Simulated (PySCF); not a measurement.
# C2H9BNP: core binding energies at several levels of theory, part 3 of 4

PySCF 2.14.0. Atoms count from 0. The steps go on from the part before.

### Step 7. Core holes by ΔSCF: HF, X2C

The job: settings as JSON, then the geometry in Å.

```
{"job": {"kind": "xps", "xc": "HF"}, "charge": 0, "multiplicity": 1}
C      2.180941     0.672124    -0.067321
N      0.800855     0.320366     0.117957
C      0.485665    -0.731505     0.771797
B     -1.050653    -1.098065     0.965614
P     -1.886763     0.389795     0.020981
H      2.884916    -0.039369     0.409155
H      2.414615     0.725222    -1.144088
H      2.371777     1.678503     0.341733
H      1.291227    -1.374572     1.195503
H     -1.471239    -1.039853     2.113125
H     -1.431211    -2.109105     0.391034
H     -1.628188     0.537248    -1.357929
H     -1.662818     1.697812     0.499640
H     -3.306317     0.356206     0.014978
```

Method: delta-SCF UKS HF, pcX-2 on the ionised atom, pcseg-1 elsewhere, spin-free X2C.

The program printed:

```text
ground state, core basis on atom 0 (C), 150 functions
  cycle   1  E = -501.48378329  |g| = 4.17e-01
  cycle   2  E = -501.55128653  |g| = 1.29e-01
  cycle   3  E = -501.55728679  |g| = 5.46e-02
  cycle   4  E = -501.55825455  |g| = 1.74e-02
  cycle   5  E = -501.55834300  |g| = 3.82e-03
  cycle   6  E = -501.55835286  |g| = 1.42e-03
  cycle   7  E = -501.55835401  |g| = 5.20e-04
  cycle   8  E = -501.55835420  |g| = 1.89e-04
  E(ground) = -501.55835420 Eh
hole in C 1s of atom 0
  cycle   1  E = -490.31310453  |g| = 1.49e+00
  cycle   2  E = -490.66388904  |g| = 7.71e-01
  cycle   3  E = -490.85761982  |g| = 1.16e-01
  cycle   4  E = -490.86351276  |g| = 3.04e-02
  cycle   5  E = -490.86423611  |g| = 1.73e-02
  cycle   6  E = -490.86478316  |g| = 1.06e-02
  cycle   7  E = -490.86503384  |g| = 4.98e-03
  cycle   8  E = -490.86509054  |g| = 1.90e-03
  cycle   9  E = -490.86510059  |g| = 1.05e-03
  cycle  10  E = -490.86510445  |g| = 7.94e-04
  cycle  11  E = -490.86510775  |g| = 6.36e-04
  cycle  12  E = -490.86511206  |g| = 3.61e-04
  E(ion) = -490.86511206 Eh   <S^2> = 0.7932   hole on atom = 1.000   binding energy = 290.978 eV
ground state, core basis on atom 1 (N), 150 functions
  cycle   1  E = -501.57129017  |g| = 2.99e-02
  cycle   2  E = -501.57136384  |g| = 5.83e-03
  cycle   3  E = -501.57136964  |g| = 3.50e-03
  cycle   4  E = -501.57137203  |g| = 4.34e-04
  E(ground) = -501.57137203 Eh
hole in N 1s of atom 1
  cycle   1  E = -486.02194605  |g| = 1.85e+00
  cycle   2  E = -486.37426446  |g| = 1.15e+00
  cycle   3  E = -486.73699627  |g| = 1.34e-01
  cycle   4  E = -486.74481052  |g| = 3.54e-02
  cycle   5  E = -486.74584533  |g| = 1.87e-02
  cycle   6  E = -486.74652150  |g| = 9.46e-03
  cycle   7  E = -486.74676316  |g| = 5.22e-03
  cycle   8  E = -486.74684101  |g| = 2.85e-03
  cycle   9  E = -486.74687316  |g| = 9.62e-04
  cycle  10  E = -486.74687644  |g| = 2.97e-04
  E(ion) = -486.74687644 Eh   <S^2> = 0.8031   hole on atom = 1.000   binding energy = 403.395 eV
ground state, core basis on atom 2 (C), 150 functions
  cycle   1  E = -501.56061549  |g| = 2.93e-02
  cycle   2  E = -501.56070221  |g| = 1.19e-02
  cycle   3  E = -501.56072848  |g| = 4.98e-03
  cycle   4  E = -501.56073383  |g| = 3.89e-04
  E(ground) = -501.56073383 Eh
hole in C 1s of atom 2
  cycle   1  E = -490.31302511  |g| = 1.49e+00
  cycle   2  E = -490.57785805  |g| = 9.35e-01
  cycle   3  E = -490.86384899  |g| = 1.84e-01
  cycle   4  E = -490.87846956  |g| = 6.50e-02
  cycle   5  E = -490.88106409  |g| = 2.80e-02
  cycle   6  E = -490.88317812  |g| = 2.47e-02
  cycle   7  E = -490.88522921  |g| = 2.40e-02
  cycle   8  E = -490.88687114  |g| = 2.38e-02
  cycle   9  E = -490.89302561  |g| = 1.82e-02
  cycle  10  E = -490.89539926  |g| = 1.04e-02
  cycle  11  E = -490.89475110  |g| = 1.20e-02
  cycle  12  E = -490.89562828  |g| = 5.48e-03
  cycle  13  E = -490.89575672  |g| = 4.29e-04
  cycle  14  E = -490.89575627  |g| = 4.37e-04
  E(ion) = -490.89575627 Eh   <S^2> = 1.2124   hole on atom = 1.000   binding energy = 290.209 eV
ground state, core basis on atom 3 (B), 150 functions
  cycle   1  E = -501.55187564  |g| = 2.32e-02
  cycle   2  E = -501.55194657  |g| = 4.04e-03
  cycle   3  E = -501.55195160  |g| = 1.77e-03
  cycle   4  E = -501.55195249  |g| = 4.00e-04
  E(ground) = -501.55195249 Eh
hole in B 1s of atom 3
  cycle   1  E = -494.01219915  |g| = 1.17e+00
  cycle   2  E = -494.31704673  |g| = 5.20e-01
  cycle   3  E = -494.43334326  |g| = 1.09e-01
  cycle   4  E = -494.43878951  |g| = 4.06e-02
  cycle   5  E = -494.43964647  |g| = 1.36e-02
  cycle   6  E = -494.44002039  |g| = 8.39e-03
  cycle   7  E = -494.44025822  |g| = 3.64e-03
  cycle   8  E = -494.44030602  |g| = 2.26e-03
  cycle   9  E = -494.44032465  |g| = 2.07e-03
  cycle  10  E = -494.44034116  |g| = 2.05e-03
  cycle  11  E = -494.44035257  |g| = 2.05e-03
  cycle  12  E = -494.44034007  |g| = 2.05e-03
  cycle  13  E = -494.44020270  |g| = 1.95e-03
  cycle  14  E = -494.43978694  |g| = 2.90e-03
  cycle  15  E = -494.43980666  |g| = 3.87e-03
  cycle  16  E = -494.44057734  |g| = 4.89e-03
  cycle  17  E = -494.44083595  |g| = 7.22e-03
  cycle  18  E = -494.44033483  |g| = 3.22e-03
  cycle  19  E = -494.44031857  |g| = 3.33e-03
  cycle  20  E = -494.44018732  |g| = 3.30e-03
  cycle  21  E = -494.43988753  |g| = 2.34e-03
  cycle  22  E = -494.44087980  |g| = 3.36e-03
  cycle  23  E = -494.44007402  |g| = 1.23e-02
  cycle  24  E = -494.44085081  |g| = 3.86e-03
  cycle  25  E = -494.44090022  |g| = 1.09e-03
  cycle  26  E = -494.44090065  |g| = 4.85e-04
  E(ion) = -494.44090065 Eh   <S^2> = 0.8737   hole on atom = 1.000   binding energy = 193.502 eV
ground state, core basis on atom 4 (P), 161 functions
  cycle   1  E = -501.65609441  |g| = 8.42e-02
  cycle   2  E = -501.65628752  |g| = 7.61e-03
  cycle   3  E = -501.65629838  |g| = 2.04e-03
  cycle   4  E = -501.65629975  |g| = 8.52e-04
  cycle   5  E = -501.65630005  |g| = 3.73e-04
  E(ground) = -501.65630005 Eh
hole in P 1s of atom 4
  cycle   1  E = -421.44288490  |g| = 4.68e+00
  cycle   2  E = -422.42111304  |g| = 1.07e+00
  cycle   3  E = -422.54387539  |g| = 1.08e-01
  cycle   4  E = -422.54755323  |g| = 2.07e-02
  cycle   5  E = -422.54779647  |g| = 6.43e-03
  cycle   6  E = -422.54784328  |g| = 3.63e-03
  cycle   7  E = -422.54786161  |g| = 1.99e-03
  cycle   8  E = -422.54787084  |g| = 9.94e-04
  cycle   9  E = -422.54787371  |g| = 4.16e-04
  E(ion) = -422.54787371 Eh   <S^2> = 0.7549   hole on atom = 1.000   binding energy = 2152.650 eV
hole in P 2p of atom 4
  cycle   1  E = -496.22810203  |g| = 1.35e+00
  cycle   2  E = -496.54471480  |g| = 4.71e-01
  cycle   3  E = -496.59090162  |g| = 3.23e-02
  cycle   4  E = -496.59157016  |g| = 1.21e-02
  cycle   5  E = -496.59170830  |g| = 5.93e-03
  cycle   6  E = -496.59175594  |g| = 3.36e-03
  cycle   7  E = -496.59177443  |g| = 1.72e-03
  cycle   8  E = -496.59178167  |g| = 8.14e-04
  cycle   9  E = -496.59178351  |g| = 2.80e-04
  E(ion) = -496.59178351 Eh   <S^2> = 0.7593   hole on atom = 1.002   binding energy = 137.813 eV
  2p3/2 = 137.548 eV   2p1/2 = 138.401 eV
```

It took 32 s on 1 thread of Arm Neoverse V1, shared host; peak memory 0.53 GiB.

Binding energies by hole, beside the orbital energy of the ground state; the difference holds orbital relaxation and, for a density functional, its self-interaction error:

| hole | stands for | environment | ΔSCF (eV; 2p as the shell's mean) | −ε (eV) | ⟨S²⟩ |
| --- | --- | --- | --- | --- | --- |
| C1s on C0 | C0 | methyl carbon bonded to N | 290.98 | 306.0 | 0.793 |
| N1s on N1 | N1 | imine nitrogen | 403.40 | 423.1 | 0.803 |
| C1s on C2 | C2 | C=N carbon | 290.21 (doubtful) | 306.1 | 1.212 |
| B1s on B3 | B3 | boron bonded to C, P, 2 H | 193.50 (doubtful) | 205.2 | 0.874 |
| P1s on P4 | P4 | phosphorus bonded to B, 3 H | 2152.65 | 2182.7 | 0.755 |
| P2p on P4 | P4 | phosphorus bonded to B, 3 H | 137.83 | 147.7 | 0.759 |

Doubtful: the ion did not converge, its hole moved, or its ⟨S²⟩ is well above 0.75.

With the spin-orbit splitting: P4 2p3/2 137.55, 2p1/2 138.40 eV. The table gives each 2p level as the mean over the whole 2p shell (two parts 2p3/2, one part 2p1/2), which differs a little from the single hole in the log.

### Step 8. Core-electron binding energies: SCAN, X2C

Settings changed since step 7:

```diff
@@ -1,2 +1,2 @@
-{"job": {"kind": "xps", "xc": "HF"}, "charge": 0, "multiplicity": 1}
+{"job": {"kind": "xps", "basis": "pcX-1"}, "charge": 0, "multiplicity": 1}
 C      2.180941     0.672124    -0.067321
```

With the program's defaults for keys left out, this is: delta-SCF UKS SCAN, pcX-1 on the ionised atom, pcseg-1 elsewhere, spin-free X2C.

The program printed:

```text
ground state, core basis on atom 0 (C), 129 functions
  cycle   1  E = -503.16498900  |g| = 4.29e-01
  cycle   2  E = -503.12377627  |g| = 5.63e-01
  cycle   3  E = -503.22591173  |g| = 9.28e-02
  cycle   4  E = -503.22720197  |g| = 6.15e-02
  cycle   5  E = -503.22807463  |g| = 1.80e-02
  cycle   6  E = -503.22815697  |g| = 4.00e-03
  cycle   7  E = -503.22816018  |g| = 6.02e-04
  cycle   8  E = -503.22816176  |g| = 3.23e-04
  E(ground) = -503.25977490 Eh
hole in C 1s of atom 0
  cycle   1  E = -491.97480342  |g| = 1.50e+00
  cycle   2  E = -491.03164758  |g| = 1.95e+00
  cycle   3  E = -492.39381530  |g| = 5.27e-01
  cycle   4  E = -492.43147432  |g| = 4.52e-01
  cycle   5  E = -492.52953240  |g| = 7.13e-02
  cycle   6  E = -492.53124838  |g| = 3.31e-02
  cycle   7  E = -492.53192042  |g| = 6.22e-03
  cycle   8  E = -492.53194710  |g| = 3.83e-03
  cycle   9  E = -492.53195828  |g| = 1.59e-03
  cycle  10  E = -492.53196102  |g| = 5.28e-04
  cycle  11  E = -492.53196058  |g| = 1.24e-04
  E(ion) = -492.56265754 Eh   <S^2> = 0.7715   hole on atom = 1.000   binding energy = 291.083 eV
ground state, core basis on atom 1 (N), 129 functions
  cycle   1  E = -503.22911471  |g| = 5.12e-02
  cycle   2  E = -503.22804879  |g| = 8.61e-02
  cycle   3  E = -503.22952709  |g| = 2.14e-02
  cycle   4  E = -503.22963410  |g| = 5.80e-03
  cycle   5  E = -503.22964269  |g| = 1.25e-03
  cycle   6  E = -503.22964172  |g| = 1.71e-04
  E(ground) = -503.26001882 Eh
hole in N 1s of atom 1
  cycle   1  E = -487.66408750  |g| = 1.86e+00
  cycle   2  E = -486.35857137  |g| = 2.33e+00
  cycle   3  E = -488.22221121  |g| = 5.44e-01
  cycle   4  E = -488.30558726  |g| = 3.33e-01
  cycle   5  E = -488.37785614  |g| = 1.09e-01
  cycle   6  E = -488.38358541  |g| = 3.83e-02
  cycle   7  E = -488.38436373  |g| = 8.73e-03
  cycle   8  E = -488.38441696  |g| = 3.00e-03
  cycle   9  E = -488.38442379  |g| = 1.63e-03
  cycle  10  E = -488.38442609  |g| = 4.64e-04
  E(ion) = -488.41443342 Eh   <S^2> = 0.7772   hole on atom = 1.000   binding energy = 403.969 eV
ground state, core basis on atom 2 (C), 129 functions
  cycle   1  E = -503.22732745  |g| = 6.00e-02
  cycle   2  E = -503.22298761  |g| = 1.47e-01
  cycle   3  E = -503.22809086  |g| = 9.57e-03
  cycle   4  E = -503.22811165  |g| = 4.71e-03
  cycle   5  E = -503.22811757  |g| = 6.89e-04
  cycle   6  E = -503.22811771  |g| = 2.25e-04
  E(ground) = -503.26011380 Eh
hole in C 1s of atom 2
  cycle   1  E = -491.97652643  |g| = 1.50e+00
  cycle   2  E = -490.76432285  |g| = 2.08e+00
  cycle   3  E = -492.41241534  |g| = 5.24e-01
  cycle   4  E = -492.47994896  |g| = 3.67e-01
  cycle   5  E = -492.53513287  |g| = 1.71e-01
  cycle   6  E = -492.55045704  |g| = 4.43e-02
  cycle   7  E = -492.55152155  |g| = 1.17e-02
  cycle   8  E = -492.55183709  |g| = 7.74e-03
  cycle   9  E = -492.55206868  |g| = 5.44e-03
  cycle  10  E = -492.55217603  |g| = 3.29e-03
  cycle  11  E = -492.55220462  |g| = 1.69e-03
  cycle  12  E = -492.55221248  |g| = 6.35e-04
  cycle  13  E = -492.55221382  |g| = 2.73e-04
  E(ion) = -492.58271719 Eh   <S^2> = 0.8592   hole on atom = 1.000   binding energy = 290.547 eV
ground state, core basis on atom 3 (B), 129 functions
  cycle   1  E = -503.22745858  |g| = 4.44e-02
  cycle   2  E = -503.22601587  |g| = 8.44e-02
  cycle   3  E = -503.22781620  |g| = 1.76e-02
  cycle   4  E = -503.22788480  |g| = 5.95e-03
  cycle   5  E = -503.22789292  |g| = 7.14e-04
  cycle   6  E = -503.22789340  |g| = 2.38e-04
  E(ground) = -503.26042131 Eh
hole in B 1s of atom 3
  cycle   1  E = -495.68160072  |g| = 1.18e+00
  cycle   2  E = -494.92630429  |g| = 1.57e+00
  cycle   3  E = -495.98895509  |g| = 4.75e-01
  cycle   4  E = -496.01291930  |g| = 4.36e-01
  cycle   5  E = -496.10558533  |g| = 4.85e-02
  cycle   6  E = -496.10672803  |g| = 1.37e-02
  cycle   7  E = -496.10682624  |g| = 7.10e-03
  cycle   8  E = -496.10686551  |g| = 2.44e-03
  cycle   9  E = -496.10687549  |g| = 1.45e-03
  cycle  10  E = -496.10688357  |g| = 1.10e-03
  cycle  11  E = -496.10688738  |g| = 8.16e-04
  cycle  12  E = -496.10689112  |g| = 5.86e-04
  cycle  13  E = -496.10689419  |g| = 3.98e-04
  E(ion) = -496.14135885 Eh   <S^2> = 0.7750   hole on atom = 1.000   binding energy = 193.720 eV
ground state, core basis on atom 4 (P), 141 functions
  cycle   1  E = -503.34490075  |g| = 2.13e-01
  cycle   2  E = -503.34486765  |g| = 3.46e-02
  cycle   3  E = -503.34448518  |g| = 5.36e-02
  cycle   4  E = -503.34515713  |g| = 1.53e-02
  cycle   5  E = -503.34521695  |g| = 3.58e-03
  cycle   6  E = -503.34521969  |g| = 4.08e-04
  E(ground) = -503.34544178 Eh
hole in P 1s of atom 4
  cycle   1  E = -423.13778860  |g| = 4.71e+00
  cycle   2  E = -420.95050807  |g| = 2.75e+00
  cycle   3  E = -413.25491223  |g| = 3.20e+00
  cycle   4  E = -424.17060919  |g| = 4.25e-01
  cycle   5  E = -424.20802289  |g| = 3.56e-01
  cycle   6  E = -424.26614774  |g| = 1.26e-01
  cycle   7  E = -424.27238653  |g| = 5.93e-02
  cycle   8  E = -424.27419938  |g| = 9.88e-03
  cycle   9  E = -424.27424845  |g| = 3.53e-03
  cycle  10  E = -424.27425481  |g| = 1.11e-03
  cycle  11  E = -424.27425544  |g| = 2.95e-04
  E(ion) = -424.27663547 Eh   <S^2> = 0.7519   hole on atom = 1.000   binding energy = 2151.572 eV
hole in P 2p of atom 4
  cycle   1  E = -497.87313168  |g| = 1.38e+00
  cycle   2  E = -496.59145610  |g| = 1.79e+00
  cycle   3  E = -497.97819073  |g| = 6.85e-01
  cycle   4  E = -498.18342097  |g| = 3.72e-01
  cycle   5  E = -498.22800935  |g| = 2.10e-01
  cycle   6  E = -498.25159080  |g| = 4.77e-02
  cycle   7  E = -498.25286645  |g| = 1.38e-02
  cycle   8  E = -498.25297316  |g| = 4.34e-03
  cycle   9  E = -498.25298135  |g| = 1.80e-03
  cycle  10  E = -498.25298260  |g| = 4.95e-04
  E(ion) = -498.26434460 Eh   <S^2> = 0.7531   hole on atom = 1.002   binding energy = 138.264 eV
  2p3/2 = 138.037 eV   2p1/2 = 138.925 eV
```

Wall time 38 s (1 thread of Arm Neoverse V1, shared host); peak memory 0.53 GiB.

The holes in one table. −ε is the ground-state orbital energy:

| hole | stands for | environment | ΔSCF (eV; 2p as the shell's mean) | −ε (eV) | ⟨S²⟩ |
| --- | --- | --- | --- | --- | --- |
| C1s on C0 | C0 | methyl carbon bonded to N | 291.08 | 273.8 | 0.772 |
| N1s on N1 | N1 | imine nitrogen | 403.97 | 385.4 | 0.777 |
| C1s on C2 | C2 | C=N carbon | 290.55 (doubtful) | 273.8 | 0.859 |
| B1s on B3 | B3 | boron bonded to C, P, 2 H | 193.72 | 178.4 | 0.775 |
| P1s on P4 | P4 | phosphorus bonded to B, 3 H | 2151.57 | 2094.1 | 0.752 |
| P2p on P4 | P4 | phosphorus bonded to B, 3 H | 138.33 | 127.1 | 0.753 |

Doubtful: the ion did not converge, its hole moved, or its ⟨S²⟩ is well above 0.75.

With the spin-orbit splitting: P4 2p3/2 138.04, 2p1/2 138.92 eV. The table gives each 2p level as the mean over the whole 2p shell (two parts 2p3/2, one part 2p1/2), which differs a little from the single hole in the log.

(Part 3 of 4 ends here.)
